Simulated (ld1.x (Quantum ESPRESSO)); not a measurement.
**Pseudopotential generation for protactinium: ultrasoft, PBE**

Aim: build the potential from the settings below, then test how well it stands in for the atom: other configurations, scattering, ghost states and the plane-wave cutoff that it needs.

The numbers are computed with ld1.x (Quantum ESPRESSO) 7.5 (PBE, scalar-relativistic, spin-unpolarised reference atom).

### 1 Starting point

The settings as typed:

| Quantity | Value |
| --- | --- |
| element | protactinium (Pa, Z = 91) |
| type | ultrasoft |
| frozen core | [Xe] 4f14 5d10 |
| valence charge | 13 |
| reference configuration | 5f2 6s2 6p6 6d1 7s1.5 7p0.5 |
| partial waves | 6s (bound): rcut 1.90, rcutus 2.05 bohr; 7s (bound): rcut 1.90, rcutus 2.05 bohr; 6p (bound): rcut 2.40, rcutus 2.55 bohr; 7p (bound): rcut 2.40, rcutus 2.55 bohr; 6d (bound): rcut 3.10, rcutus 3.95 bohr; 6d channel at 0.65 Ry: rcut 3.10, rcutus 3.95 bohr; 5f (bound): rcut 1.85, rcutus 2.10 bohr; 5f channel at 1.95 Ry: rcut 1.85, rcutus 2.10 bohr |
| local potential | all-electron potential smoothed inside 2.05 bohr (lloc = -2) |
| core correction | a·sin(br)/r model core inside 1.00 bohr |
| augmentation charge | PSQ, inside the norm-conserving radii |

The nodes and maxima of the atom's own shells, from an earlier all-electron run, set the scale for the radii.

All-electron outer shells of the reference configuration (PBE, scalar-relativistic, ld1.x):

| shell | level (eV) | outermost node (bohr) | outermost maximum (bohr) |
| --- | --- | --- | --- |
| 5p | -197.60 | 0.41 | 0.71 |
| 5d | -93.79 | 0.43 | 0.82 |
| 6s | -46.37 | 0.80 | 1.39 |
| 6p | -23.09 | 0.91 | 1.65 |
| 7s | -4.59 | 1.79 | 3.54 |
| 5f | -3.02 | 0.45 | 1.11 |
| 6d | -2.90 | 1.10 | 2.43 |
| 7p | -1.49 | 2.26 | 4.96 |

### 2 Generating the potential

Input file Pa.in:

```
 &input
   title='Pa', zed=91., rel=1, dft='PBE', iswitch=3,
   config='[Rn] 5f2 6d1 7s1.5 7p0.5',
   nld=4, rlderiv=4.30, eminld=-5.0, emaxld=5.0, deld=0.02
 /
 &inputp
   pseudotype=3, tm=.true., lloc=-2, rcloc=2.05,
   nlcc=.true., rcore=1.00,
   which_augfun='PSQ', rmatch_augfun_nc=.true.,
   file_pseudopw='Pa.UPF', file_wfcaegen='ae.wfc', file_wfcncgen='nc.wfc', file_beta='beta', file_chi='chi', file_wfcusgen='us.wfc'
 /
8
6S  1  0   2.00   0.00  1.90  2.05  0.0
7S  2  0   1.50   0.00  1.90  2.05  0.0
6P  2  1   6.00   0.00  2.40  2.55  0.0
7P  3  1   0.50   0.00  2.40  2.55  0.0
6D  3  2   1.00   0.00  3.10  3.95  0.0
6D  3  2   0.00   0.65  3.10  3.95  0.0
5F  4  3   2.00   0.00  1.85  2.10  0.0
5F  4  3   0.00   1.95  1.85  2.10  0.0
 &test
   configts(1)='5f2 6s2 6p6 6d1 7s1.5 7p0.5'
 /
```

Run with:

```console
$ ld1.x < Pa.in > Pa.out
```

What the program wrote to Pa.out (without the banner and most projector matrices):

```text
     Program LD1 v.7.5
     --------------------------- All-electron run ----------------------------

     Pa
     scalar relativistic calculation

     atomic number is 91.00
     dft =PBE   lsd =0 sic =0 latt =0  beta=0.20 tr2=1.0E-14
     Exchange-correlation= PBE
                           (   1   4   3   4   0   0   0)
     mesh =1291 r(mesh) = 100.90107 a.u. xmin = -7.00 dx = 0.01250
     1 Ry =  13.60569312 eV, c = 137.03599908

     n l     nl                  e(Ry)          e(Ha)          e(eV)
     1 0     1S 1( 2.00)     -8309.4188     -4154.7094   -113055.4028
     2 0     2S 1( 2.00)     -1547.1588      -773.5794    -21050.1683
     2 1     2P 1( 6.00)     -1289.2660      -644.6330    -17541.3571
     3 0     3S 1( 2.00)      -389.1437      -194.5719     -5294.5703
     3 1     3P 1( 6.00)      -317.3891      -158.6945     -4318.2984
     4 0     4S 1( 2.00)       -98.4498       -49.2249     -1339.4773
     4 1     4P 1( 6.00)       -75.0133       -37.5066     -1020.6078
     3 2     3D 1(10.00)      -254.3046      -127.1523     -3459.9902
     5 0     5S 1( 2.00)       -21.7066       -10.8533      -295.3335
     5 1     5P 1( 6.00)       -14.5234        -7.2617      -197.6015
     4 2     4D 1(10.00)       -51.1339       -25.5669      -695.7116
     6 0     6S 1( 2.00)        -3.4081        -1.7041       -46.3699
     5 2     5D 1(10.00)        -6.8935        -3.4468       -93.7911
     4 3     4F 1(14.00)       -25.6923       -12.8462      -349.5618
     6 1     6P 1( 6.00)        -1.6970        -0.8485       -23.0885
     5 3     5F 1( 2.00)        -0.2221        -0.1111        -3.0220
     6 2     6D 1( 1.00)        -0.2130        -0.1065        -2.8977
     7 0     7S 1( 1.50)        -0.3372        -0.1686        -4.5885
     7 1     7P 1( 0.50)        -0.1098        -0.0549        -1.4944

     final scf error:  5.9E-15 reached in  36 iterations

     Etot =  -54411.720768 Ry,  -27205.860384 Ha, -740309.175064 eV

     Ekin =   63786.858651 Ry,   31893.429325 Ha,  867864.424079 eV
     Encl = -137560.986598 Ry,  -68780.493299 Ha,-1871612.569351 eV
     Eh   =   20287.709863 Ry,   10143.854931 Ha,  276028.354558 eV
     Exc  =    -925.302683 Ry,    -462.651341 Ha,  -12589.384350 eV

     normalization and overlap integrals

     s(1S/1S) =  1.000000  <r> =   0.0139  <r2> =    0.0003  r(max) =   0.0082
     s(2S/2S) =  1.000000  <r> =   0.0582  <r2> =    0.0040  r(max) =   0.0492
     s(2P/2P) =  1.000000  <r> =   0.0541  <r2> =    0.0036  r(max) =   0.0419
     s(3S/3S) =  1.000000  <r> =   0.1502  <r2> =    0.0258  r(max) =   0.1390
     s(3P/3P) =  1.000000  <r> =   0.1543  <r2> =    0.0276  r(max) =   0.1407
     s(4S/4S) =  1.000000  <r> =   0.3258  <r2> =    0.1197  r(max) =   0.3093
     s(4P/4P) =  1.000000  <r> =   0.3506  <r2> =    0.1395  r(max) =   0.3293
     s(3D/3D) =  1.000000  <r> =   0.1403  <r2> =    0.0230  r(max) =   0.1152
     s(5S/5S) =  1.000000  <r> =   0.6818  <r2> =    0.5194  r(max) =   0.6467
     s(5P/5P) =  1.000000  <r> =   0.7680  <r2> =    0.6617  r(max) =   0.7147
     s(4D/4D) =  1.000000  <r> =   0.3642  <r2> =    0.1526  r(max) =   0.3334
     s(6S/6S) =  1.000000  <r> =   1.5090  <r2> =    2.5428  r(max) =   1.3863
     s(5D/5D) =  1.000000  <r> =   0.9067  <r2> =    0.9337  r(max) =   0.8201
     s(4F/4F) =  1.000000  <r> =   0.3622  <r2> =    0.1539  r(max) =   0.2906
     s(6P/6P) =  1.000000  <r> =   1.8616  <r2> =    3.9004  r(max) =   1.6514
     s(5F/5F) =  1.000000  <r> =   1.6024  <r2> =    3.2979  r(max) =   1.1070
     s(6D/6D) =  1.000000  <r> =   3.2626  <r2> =   12.7074  r(max) =   2.4330
     s(7S/7S) =  1.000000  <r> =   4.0920  <r2> =   18.9103  r(max) =   3.5400
     s(7P/7P) =  1.000000  <r> =   6.0315  <r2> =   41.6865  r(max) =   4.9612

     ------------------------ End of All-electron run ------------------------

     --------------------- Generating US pseudopotential ---------------------

      Generating local potential from pseudized AE potential:
      Matching radius rcloc =   2.0500
      Enforcing V''(0)=0 (lloc=-2)

      Local pseudo, rcloc= 2.042 Estimated cut-off energy=     7.60 Ry

      Computing core charge for nlcc:

       r > 1.00 : true rho core
       r < 1.00 : rho core = a sin(br)/r    a=  34.88  b=   2.58

      Integrated core pseudo-charge :  18.90
      Wfc-us  6S rcutus= 2.042  Estimated cut-off energy=    12.74 Ry
      Wfc-us  7S rcutus= 2.042  Estimated cut-off energy=    23.64 Ry
      Wfc-us  6P rcutus= 2.558  Estimated cut-off energy=    12.83 Ry
      Wfc-us  7P rcutus= 2.558  Estimated cut-off energy=    22.23 Ry
      Wfc-us  6D rcutus= 3.912  Estimated cut-off energy=     7.59 Ry
      Wfc-us  6D rcutus= 3.912  Estimated cut-off energy=    13.79 Ry
      Wfc-us  5F rcutus= 2.094  Estimated cut-off energy=    36.16 Ry
      Wfc-us  5F rcutus= 2.094  Estimated cut-off energy=    62.23 Ry

      Problem with multipole  3  1:  8  3 l3=  4      0.0000109
      Problem with multipole  6  2:  8  3 l3=  5      0.0000104
      Problem with multipole  7  3:  7  3 l3=  2     -0.0000133
      Problem with multipole  7  3:  7  3 l3=  4     -0.0000455
      Problem with multipole  7  3:  7  3 l3=  6     -0.0001553

     Q pseudized with Bessel functions
     Expected ecutrho=     178.2280 due to l1=  3   l2=  3

     ------------------- End of pseudopotential generation -------------------

     [... the all-electron block is printed once more ...]


     Computing logarithmic derivative in   4.29697
     Computing logarithmic derivative in   4.29697
     Computing the partial wave expansion
     R is outside the sphere for l=    0 j= 0.00
     R is outside the sphere for l=    0 j= 0.00
     R is outside the sphere for l=    1 j= 0.00
     R is outside the sphere for l=    1 j= 0.00
     R is outside the sphere for l=    2 j= 0.00
     R is outside the sphere for l=    2 j= 0.00
     R is outside the sphere for l=    3 j= 0.00
     R is outside the sphere for l=    3 j= 0.00

     ---------------------- Testing the pseudopotential ----------------------

     Pa
     scalar relativistic calculation

     atomic number is 91.00   valence charge is 13.00
     dft =PBE   lsd =0 sic =0 latt =0  beta=0.20 tr2=1.0E-14
     mesh =1291 r(mesh) = 100.90107 xmin = -7.00 dx = 0.01250

     n l     nl             e AE (Ry)        e PS (Ry)    De AE-PS (Ry)
     4 3     5F   1( 2.00)       -0.22212       -0.22208       -0.00003
     1 0     6S   1( 2.00)       -3.40812       -3.40809       -0.00003
     2 1     6P   1( 6.00)       -1.69697       -1.69695       -0.00003
     3 2     6D   1( 1.00)       -0.21297       -0.21296       -0.00001
     2 0     7S   1( 1.50)       -0.33725       -0.33724       -0.00001
     3 1     7P   1( 0.50)       -0.10984       -0.10984       -0.00000

     eps = 1.2E-15  iter =  6

     Etot =  -54411.720768 Ry,  -27205.860384 Ha, -740309.175064 eV
     Etotps =  -138.667229 Ry,     -69.333614 Ha,   -1886.663763 eV

     Ekin =      28.308723 Ry,      14.154362 Ha,     385.159805 eV
     Encl =    -189.395598 Ry,     -94.697799 Ha,   -2576.858390 eV
     Ehrt =      80.663373 Ry,      40.331687 Ha,    1097.481102 eV
     Ecxc =     -61.656273 Ry,     -30.828136 Ha,    -838.876328 eV
     (Ecc =     -42.050893 Ry,     -21.025447 Ha,    -572.131548 eV)
     Epseu=       3.412546 Ry,       1.706273 Ha,      46.430048 eV

     ---------------------- End of pseudopotential test ----------------------
```

It took 1.7 s on 1 thread of Neoverse-V2, shared host. (Generation and the later configuration tests together.)

All-electron and pseudo partial waves u(r) = r·R(r), from the program's wave files:

| r (bohr) | 7s AE | 7s PS | 7p AE | 7p PS |
| --- | --- | --- | --- | --- |
| 0.198 | -0.0724 | -0.1535 | -0.0350 | -0.0197 |
| 0.395 | 0.0537 | -0.2848 | 0.0000 | -0.0730 |
| 0.593 | 0.1683 | -0.3774 | 0.1188 | -0.1450 |
| 0.790 | -0.0177 | -0.4202 | 0.0591 | -0.2156 |
| 0.988 | -0.2074 | -0.4110 | -0.0617 | -0.2672 |
| 1.185 | -0.2791 | -0.3547 | -0.1541 | -0.2876 |
| 1.383 | -0.2428 | -0.2605 | -0.1954 | -0.2744 |
| 1.580 | -0.1408 | -0.1415 | -0.1907 | -0.2328 |
| 1.778 | -0.0101 | -0.0093 | -0.1535 | -0.1721 |
| 1.975 | 0.1224 | 0.1224 | -0.0969 | -0.1029 |
| 2.173 | 0.2432 | 0.2432 | -0.0307 | -0.0316 |
| 2.370 | 0.3444 | 0.3444 | 0.0377 | 0.0377 |
| 2.568 | 0.4250 | 0.4250 | 0.1044 | 0.1044 |
| 2.765 | 0.4852 | 0.4852 | 0.1662 | 0.1662 |
| 2.963 | 0.5276 | 0.5276 | 0.2224 | 0.2224 |
| 3.160 | 0.5544 | 0.5544 | 0.2719 | 0.2719 |
| 3.358 | 0.5683 | 0.5683 | 0.3150 | 0.3150 |
| 3.555 | 0.5716 | 0.5716 | 0.3515 | 0.3515 |
| 3.753 | 0.5665 | 0.5665 | 0.3820 | 0.3820 |
| 3.950 | 0.5547 | 0.5547 | 0.4066 | 0.4066 |
| 4.148 | 0.5375 | 0.5375 | 0.4258 | 0.4258 |
| 4.345 | 0.5165 | 0.5165 | 0.4401 | 0.4401 |
| 4.542 | 0.4928 | 0.4928 | 0.4499 | 0.4499 |
| 4.740 | 0.4669 | 0.4669 | 0.4557 | 0.4557 |
| 4.938 | 0.4400 | 0.4400 | 0.4579 | 0.4579 |
| 5.135 | 0.4126 | 0.4126 | 0.4571 | 0.4571 |

### 3 Testing the new file in other configurations

Input file Pa.test.in:

```
 &input
   title='Pa', zed=91., rel=1, dft='PBE', iswitch=2,
   config='[Rn] 5f2 6d1 7s1.5 7p0.5'
 /
 &test
   file_pseudo='Pa.UPF', nconf=8,
   configts(1)='5f2 6s2 6p6 6d1 7s1.5 7p0.5',
   configts(2)='5f2 6s2 6p6 6d1 7s2 7p0',
   configts(3)='5f2 6s2 6p6 6d1 7s1 7p0',
   configts(4)='5f2 6s2 6p6 6d1 7s0 7p0',
   configts(5)='5f1 6s2 6p6 6d2 7s1 7p0',
   configts(6)='5f2 6s2 6p6 6d0 7s2 7p0',
   configts(7)='5f2 6s1 6p6 6d1 7s2 7p0',
   configts(8)='5f2 6s2 6p6 6d1.5 7s1.5 7p0'
 /
```

Run with:

```console
$ ld1.x < Pa.test.in > Pa.test.out
```

Pa.test.out, the pseudopotential blocks, cut to the lines that bear on the results:

```text
     ---------------------- Testing the pseudopotential ----------------------

     Pa
     scalar relativistic calculation

     atomic number is 91.00   valence charge is 13.00
     dft =PBE   lsd =0 sic =0 latt =0  beta=0.20 tr2=1.0E-14
     mesh =1291 r(mesh) = 100.90107 xmin = -7.00 dx = 0.01250

     n l     nl             e AE (Ry)        e PS (Ry)    De AE-PS (Ry)
     4 3     5F   1( 2.00)       -0.22212       -0.22208       -0.00003
     1 0     6S   1( 2.00)       -3.40812       -3.40809       -0.00003
     2 1     6P   1( 6.00)       -1.69697       -1.69695       -0.00003
     3 2     6D   1( 1.00)       -0.21297       -0.21296       -0.00001
     2 0     7S   1( 1.50)       -0.33725       -0.33724       -0.00001
     3 1     7P   1( 0.50)       -0.10984       -0.10984       -0.00000

     eps = 1.2E-15  iter =  6

     Etot =  -54411.720768 Ry,  -27205.860384 Ha, -740309.175064 eV
     Etotps =  -138.667229 Ry,     -69.333614 Ha,   -1886.663763 eV

     Ekin =      28.308723 Ry,      14.154362 Ha,     385.159805 eV
     Encl =    -189.395598 Ry,     -94.697799 Ha,   -2576.858390 eV
     Ehrt =      80.663373 Ry,      40.331687 Ha,    1097.481102 eV
     Ecxc =     -61.656273 Ry,     -30.828136 Ha,    -838.876328 eV
     (Ecc =     -42.050893 Ry,     -21.025447 Ha,    -572.131548 eV)
     Epseu=       3.412546 Ry,       1.706273 Ha,      46.430048 eV

     ---------------------- End of pseudopotential test ----------------------

     ---------------------- Testing the pseudopotential ----------------------

     Pa
     [...]
     n l     nl             e AE (Ry)        e PS (Ry)    De AE-PS (Ry)
     4 3     5F   1( 2.00)       -0.17264       -0.17362        0.00098
     1 0     6S   1( 2.00)       -3.35697       -3.35680       -0.00017
     2 1     6P   1( 6.00)       -1.64627       -1.64642        0.00015
     3 2     6D   1( 1.00)       -0.17386       -0.17392        0.00006
     2 0     7S   1( 2.00)       -0.30586       -0.30581       -0.00005
     3 1     7P   1( 0.00)       -0.08557       -0.08552       -0.00005

     eps = 1.2E-15  iter = 12

     Etot =  -54411.832581 Ry,  -27205.916291 Ha, -740310.696359 eV
     Etotps =  -138.779087 Ry,     -69.389544 Ha,   -1888.185671 eV
     dEtot_ae =      -0.111813 Ry
     dEtot_ps =      -0.111858 Ry,   Delta E=       0.000045 Ry

     [...]
     ---------------------- End of pseudopotential test ----------------------
```

6 tests gave no usable energy difference (5f2 6s2 6p6 6d1 7s1 7p0; 5f2 6s2 6p6 6d1 7s0 7p0; 5f1 6s2 6p6 6d2 7s1 7p0; 5f2 6s2 6p6 6d0 7s2 7p0; others); the test run stopped with "negative rho".

Energies count from the reference configuration 5f2 6s2 6p6 6d1 7s1.5 7p0.5; the error is all-electron less pseudo.

```tsv
valence configuration	charge	ΔE all-electron (eV)	error AE − PS (meV)
5f2 6s2 6p6 6d1 7s2 7p0	0	-1.521	+0.6
```

### 4 Does it scatter like the atom?

Taken from the files of the generation run. The phase is arctan(r·u′/u) with u = r·R, unwrapped, with energies in Ry. A pole is an energy at which the radial function vanishes at the test radius. The pseudo phase is shifted by a multiple of π to meet the all-electron one at the reference energy. Levels narrower than the energy grid can be missing from the poles. Left out: d, where the overlap operator is not positive , so their phases aren't trusted. The last column is the largest difference on the grid between −1 and +1 Ry.

```tsv
channel	radius (bohr)	reference (Ry)	poles AE	poles PS	window around the reference with phases within 0.05 rad (Ry)	largest difference near zero (rad)
s	4.30	-0.34	-3.41, 0.29, 3.71	-3.41, 0.29, 3.57	below 1.7	0.001
p	4.30	-0.11	-1.68, 1.14, 4.89	-1.68, 1.14, 4.98	below 2.6	0.000
f	4.30	-0.22	-0.20, 1.75, 4.79	-0.20, 1.75, 4.79	the whole range	0.000
```

Phases (rad) along the scan:

| E (Ry) | s AE | s PS | f AE | f PS |
| --- | --- | --- | --- | --- |
| -5.00 | 1.461 | 1.461 | 1.469 | 1.469 |
| -4.48 | 1.454 | 1.454 | 1.463 | 1.463 |
| -3.96 | 1.445 | 1.445 | 1.457 | 1.457 |
| -3.44 | 1.424 | 1.424 | 1.449 | 1.449 |
| -2.92 | -1.721 | -1.721 | 1.440 | 1.440 |
| -2.40 | -1.742 | -1.742 | 1.427 | 1.427 |
| -1.88 | -1.774 | -1.774 | 1.411 | 1.411 |
| -1.36 | -1.834 | -1.834 | 1.386 | 1.386 |
| -0.84 | -2.019 | -2.019 | 1.345 | 1.345 |
| -0.32 | -3.954 | -3.954 | 1.171 | 1.171 |
| 0.20 | -4.678 | -4.678 | -1.976 | -1.976 |
| 0.72 | -4.826 | -4.827 | -3.191 | -3.190 |
| 1.24 | -5.003 | -5.006 | -4.521 | -4.521 |
| 1.76 | -6.055 | -6.135 | -4.716 | -4.716 |
| 2.28 | -7.558 | -7.576 | -4.840 | -4.840 |
| 2.80 | -7.746 | -7.755 | -5.142 | -5.142 |
| 3.32 | -7.818 | -7.828 | -7.356 | -7.356 |
| 3.84 | -7.865 | -7.880 | -7.721 | -7.721 |
| 4.36 | -7.907 | -7.940 | -7.811 | -7.811 |
| 4.88 | -7.962 | -8.097 | -7.863 | -7.862 |

### 5 Cutoff and ghost test in a Bessel basis

This step uses the generator's waves and projectors in a separate script. Basis: spherical Bessel functions vanishing at 20 bohr, q² up to the cutoff; potential fixed at the reference.

No cutoffs are read. The overlap operator is not positive in d (lowest eigenvalue -0.416), so the test is not defined there. The ghost test is not conclusive.

### 6 What came out

```
                                                quantity                                                     value
                                                 cutoffs                                            not determined
                                            bound ghosts                                            not determined
                            largest test error (AE − PS)  +0.6 meV, for 5f2 6s2 6p6 6d1 7s2 7p0 (6 tests unsolved)
largest phase difference near zero energy, channels read                                                 0.001 rad
         lowest eigenvalue of the overlap (Bessel basis)                                                -0.416 (d)
               density cutoff estimated by the generator                                                    178 Ry
```

**Reading.** The overlap operator is not positive definite in d, so a plane-wave run would break down once the basis is large enough. By total energies transferability is very good where solved: the largest error is 0.6 meV on 1.5 eV, for 5f2 6s2 6p6 6d1 7s2 7p0. The test run broke off, so later configurations gave nothing; the verdict rests on few tests. No cutoffs are read. Ghosts could not be judged. Near zero energy the phases of the channels with partial waves that could be evaluated agree within 0.001 rad. These are tests on the free atom; a crystal test is still owed.
